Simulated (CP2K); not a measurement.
# C2H5InO (SMILES C[C](=O)[InH2]) at BLYP-D3(BJ)/DZVP-MOLOPT-SR-GTH (core potential)

Aim: the vertical ionisation energy of C2H5InO at BLYP-D3(BJ)/DZVP-MOLOPT-SR-GTH (core potential), from 2 runs. 

Program for the calculation: CP2K 2026.2.

## 1. The system as given

C2H5InO has 9 atoms, charge 0, and is taken as a singlet. SMILES: `C[C](=O)[InH2]`. Geometry: relaxed at PBE0-D4/def2-TZVP.

Bond lengths: C1–C2 1.499 Å, C2–O3 1.209 Å, C2–In4 2.211 Å, C1–H5 1.093 Å, C1–H6 1.095 Å, C1–H7 1.095 Å, In4–H8 1.725 Å, In4–H9 1.725 Å. Some angles: C1–C2–O3 122.1°, C1–C2–In4 127.4°, O3–C2–In4 110.5°, C2–C1–H5 111.2°, C2–C1–H6 109.2°, C2–C1–H7 109.1°, C2–In4–H8 118.8°, C2–In4–H9 118.8°, H5–C1–H6 110.2°, H5–C1–H7 110.2°.

## 2. The energy at BLYP-D3(BJ)/DZVP-MOLOPT-SR-GTH (core potential)

job.inp

```
&global
  project_name job
  run_type ENERGY
  print_level MEDIUM
&end

&force_eval
  method Quickstep
  &dft
    basis_set_file_name BASIS_MOLOPT
    potential_file_name GTH_POTENTIALS
    &qs
      method GPW
      eps_default 1.0E-10
    &end
    &mgrid
      cutoff 400
      rel_cutoff 50
      ngrids 4
    &end
    &poisson
      periodic NONE
      poisson_solver MULTIPOLE
    &end
    &scf
      scf_guess ATOMIC
      eps_scf 1.0E-06
      max_scf 40
      &ot
        minimizer DIIS
        preconditioner FULL_SINGLE_INVERSE
      &end
      &outer_scf
        eps_scf 1.0E-06
        max_scf 5
      &end
    &end
    &xc
      &xc_functional BLYP
      &end
      &vdw_potential
        potential_type PAIR_POTENTIAL
        &pair_potential
          type DFTD3(BJ)
          parameter_file_name dftd3.dat
          reference_functional BLYP
          r_cutoff 15
        &end
      &end
    &end
    &print
      &moments
        periodic F
        reference COM
        max_moment 1
      &end
      &mo_cubes
        nlumo 1
        nhomo -1
        write_cube F
      &end
      &hirshfeld OFF
      &end
    &end
  &end
  &subsys
    &cell
      abc 10.3 11.6 11.3
      periodic NONE
    &end
    &coord
      C      0.344400     1.188000    -0.839100
      C      0.607000    -0.087100    -0.096200
      O      1.705800    -0.590300    -0.051600
      In    -0.847800    -1.304800     1.038800
      H      1.255300     1.565500    -1.309800
      H     -0.427200     1.011100    -1.595100
      H     -0.058700     1.931600    -0.144300
      H     -1.599800    -2.644700     0.254600
      H     -0.978900    -1.069400     2.742600
    &end
    &topology
      &center_coordinates
      &end
    &end
    &kind C
      basis_set DZVP-MOLOPT-SR-GTH-q4
      potential GTH-BLYP-q4
    &end
    &kind O
      basis_set DZVP-MOLOPT-SR-GTH-q6
      potential GTH-BLYP-q6
    &end
    &kind In
      basis_set DZVP-MOLOPT-SR-GTH-q13
      potential GTH-BLYP-q13
    &end
    &kind H
      basis_set DZVP-MOLOPT-SR-GTH-q1
      potential GTH-BLYP-q1
    &end
  &end
&end
```

On the command line:

```sh
OMP_NUM_THREADS=1 cp2k.psmp -i job.inp -o job.out
```

Standard output:

```text
CP2K| version string:                                       CP2K version 2026.2
[...]
 GLOBAL| Method name                                                        CP2K
[...]
 GLOBAL| Run type                                                         ENERGY
[...]
 DFT| Spin restricted Kohn-Sham (RKS) calculation                            RKS
 DFT| Multiplicity                                                             1
[...]
 DFT| Charge                                                                   0
[...]
 FUNCTIONAL| BECKE88:
 FUNCTIONAL| LYP:
[...]
 QS| Method:                                                                 GPW
[...]
 QS| Density cutoff [a.u.]:                                                200.0
[...]
 QS| Relative density cutoff [a.u.]:                                        25.0
[...]
                             - Atoms:                                          9
[...]
                             - Spherical basis functions:                     89
[...]
 Number of electrons:                                                         32
[...]
     1 OT DIIS     0.80E-01    1.0     0.16886481       -83.1028534344 -8.31E+01
[...]
     3 OT DIIS     0.80E-01    1.1     0.00000078       -86.3538784700 -2.07E-10
  *** SCF run converged in     3 steps ***
[...]
  Overlap energy of the core charge distribution:               0.00000134238310
  Self energy of the core charge distribution:               -165.42499697955026
  Core Hamiltonian energy:                                     50.89884705763416
  Hartree energy:                                              44.19247448587803
  Exchange-correlation energy:                                -16.00737011253426
  Dispersion energy:                                           -0.01283426382801
  Total energy:                                               -86.35387847001726
[...]
                     Mulliken Population Analysis
 #  Atom  Element  Kind  Atomic population                           Net charge
       1     C        1          4.246331                             -0.246331
       2     C        1          3.790108                              0.209892
       3     O        2          6.217607                             -0.217607
       4     In       3         13.159608                             -0.159608
       5     H        4          0.921884                              0.078116
       6     H        4          0.920446                              0.079554
       7     H        4          0.920290                              0.079710
       8     H        4          0.911858                              0.088142
       9     H        4          0.911869                              0.088131
 # Total charge                             32.000000                 -0.000000
[...]
  Dipole moment [Debye]
    X= -0.1655579E+01 Y=  0.1726521E+01 Z= -0.6795223E+00  Total=      2.4866781
[...]
 HOMO - LUMO gap [eV] :    2.583464
 ENERGY| Total FORCE_EVAL ( QS ) energy [hartree]            -86.353878470017264
[...]
```

Run time: 49 s. Hardware: 1 thread of Arm Neoverse V2, shared host; peak memory 0.99 GiB.

## 3. The doublet cation

molecule.xyz

```xyz
9

C      0.344400     1.188000    -0.839100
C      0.607000    -0.087100    -0.096200
O      1.705800    -0.590300    -0.051600
In    -0.847800    -1.304800     1.038800
H      1.255300     1.565500    -1.309800
H     -0.427200     1.011100    -1.595100
H     -0.058700     1.931600    -0.144300
H     -1.599800    -2.644700     0.254600
H     -0.978900    -1.069400     2.742600
```

qs.inp

```
&GLOBAL
  PROJECT_NAME qs
  RUN_TYPE ENERGY
  PRINT_LEVEL MEDIUM
&END GLOBAL
&FORCE_EVAL
  METHOD Quickstep
  &DFT
    BASIS_SET_FILE_NAME BASIS_MOLOPT
    POTENTIAL_FILE_NAME GTH_POTENTIALS
    CHARGE 1
    MULTIPLICITY 2
    SPIN_POLARIZED T
    &QS
      METHOD GPW
      EPS_DEFAULT 1.0E-10
    &END QS
    # real-space grids
    &MGRID
      CUTOFF 400
      REL_CUTOFF 50
      NGRIDS 4
    &END MGRID
    &POISSON
      PERIODIC NONE
      POISSON_SOLVER MULTIPOLE
    &END POISSON
    &SCF
      SCF_GUESS ATOMIC
      EPS_SCF 1.0E-05
      MAX_SCF 40
      &OT
        MINIMIZER DIIS
        PRECONDITIONER FULL_ALL
      &END OT
      &OUTER_SCF
        EPS_SCF 1.0E-05
        MAX_SCF 2
      &END OUTER_SCF
    &END SCF
    &XC
      &XC_FUNCTIONAL BLYP
      &END XC_FUNCTIONAL
      &VDW_POTENTIAL
        POTENTIAL_TYPE PAIR_POTENTIAL
        &PAIR_POTENTIAL
          TYPE DFTD3(BJ)
          PARAMETER_FILE_NAME dftd3.dat
          REFERENCE_FUNCTIONAL BLYP
          R_CUTOFF 15
        &END PAIR_POTENTIAL
      &END VDW_POTENTIAL
    &END XC
    &PRINT
      &MOMENTS
        PERIODIC F
        REFERENCE COM
        MAX_MOMENT 1
      &END MOMENTS
      &MO_CUBES
        NLUMO 2
        NHOMO -1
        WRITE_CUBE F
      &END MO_CUBES
      &HIRSHFELD OFF
      &END HIRSHFELD
    &END PRINT
  &END DFT
  # structure
  &SUBSYS
    # box in angstrom
    &CELL
      ABC 10.3 11.6 11.3
      PERIODIC NONE
    &END CELL
    &TOPOLOGY
      COORD_FILE_NAME molecule.xyz
      COORD_FILE_FORMAT XYZ
      &CENTER_COORDINATES
      &END CENTER_COORDINATES
    &END TOPOLOGY
    &KIND C
      BASIS_SET DZVP-MOLOPT-SR-GTH-q4
      POTENTIAL GTH-BLYP-q4
    &END KIND
    &KIND O
      BASIS_SET DZVP-MOLOPT-SR-GTH-q6
      POTENTIAL GTH-BLYP-q6
    &END KIND
    &KIND In
      BASIS_SET DZVP-MOLOPT-SR-GTH-q13
      POTENTIAL GTH-BLYP-q13
    &END KIND
    &KIND H
      BASIS_SET DZVP-MOLOPT-SR-GTH-q1
      POTENTIAL GTH-BLYP-q1
    &END KIND
  &END SUBSYS
&END FORCE_EVAL
```

On the command line:

```sh
OMP_NUM_THREADS=1 cp2k.psmp qs.inp > qs.out
```

Standard output, shortened:

```text
CP2K| version string:                                       CP2K version 2026.2
[...]
 GLOBAL| Method name                                                        CP2K
[...]
 GLOBAL| Run type                                                         ENERGY
[...]
 DFT| Spin unrestricted (spin-polarized) Kohn-Sham calculation               UKS
 DFT| Multiplicity                                                             2
[...]
 DFT| Charge                                                                   1
[...]
 FUNCTIONAL| BECKE88:
 FUNCTIONAL| LYP:
[...]
 QS| Method:                                                                 GPW
[...]
 QS| Density cutoff [a.u.]:                                                200.0
[...]
 QS| Relative density cutoff [a.u.]:                                        25.0
[...]
                             - Atoms:                                          9
[...]
                             - Spherical basis functions:                     89
[...]
 Number of electrons:                                                         16
[...]
     1 OT DIIS     0.15E+00    2.0     0.10042603       -82.7037925789 -8.27E+01
[...]
    36 OT DIIS     0.15E+00    2.3     0.00000894       -86.0615805251 -7.42E-08
  *** SCF run converged in    36 steps ***
[...]
  Overlap energy of the core charge distribution:               0.00000134238310
  Self energy of the core charge distribution:               -165.42499697955026
  Core Hamiltonian energy:                                     50.51860643829074
  Hartree energy:                                              44.54280342488430
  Exchange-correlation energy:                                -15.68516048731219
  Dispersion energy:                                           -0.01283426382801
  Total energy:                                               -86.06158052513234
[...]
                     Mulliken Population Analysis
 #  Atom  Element  Kind  Atomic population (alpha,beta) Net charge  Spin moment
       1     C        1         2.131236     2.012891    -0.144127     0.118345
       2     C        1         1.965306     1.776637     0.258057     0.188669
       3     O        2         3.222118     2.757452     0.020430     0.464666
[...]
  Dipole moment [Debye]
    X=  0.2068817E+00 Y=  0.3436808E+01 Z= -0.2226163E+01  Total=      4.1000307
[...]
 HOMO - LUMO gap [eV] :    1.188429
 ENERGY| Total FORCE_EVAL ( QS ) energy [hartree]            -86.061580525132342
[...]
```

It took 84 s on 1 thread of Arm Neoverse V2, shared host; peak memory 1.3 GiB.

## 4. Summary of results

Level: BLYP-D3(BJ)/DZVP-MOLOPT-SR-GTH (core potential).

| quantity | value |
| --- | --- |
| singlet C2H5InO: total energy | -86.35388 Eh |
| singlet C2H5InO: dipole moment | 2.49 D |
| singlet C2H5InO: HOMO energy | -4.92 eV |
| singlet C2H5InO: LUMO energy | -2.33 eV |
| singlet C2H5InO: HOMO–LUMO gap | 2.58 eV |
| singlet C2H5InO: dispersion energy | -33.70 kJ/mol |
| doublet cation: total energy | -86.06158 Eh |
| doublet cation: HOMO energy (highest over α and β) | -12.18 eV |
| doublet cation: LUMO energy (lowest over α and β) | -11.02 eV |
| doublet cation: dispersion energy | -33.70 kJ/mol |
| doublet cation: ⟨S²⟩ | 0.753 |
| vertical ionisation energy (to the doublet cation) | 7.954 eV |

What this shows: Removing an electron at fixed nuclei costs 7.95 eV (183 kcal/mol). −ε(HOMO) before ionisation, 4.92 eV, is 3.04 eV below this ionisation energy.
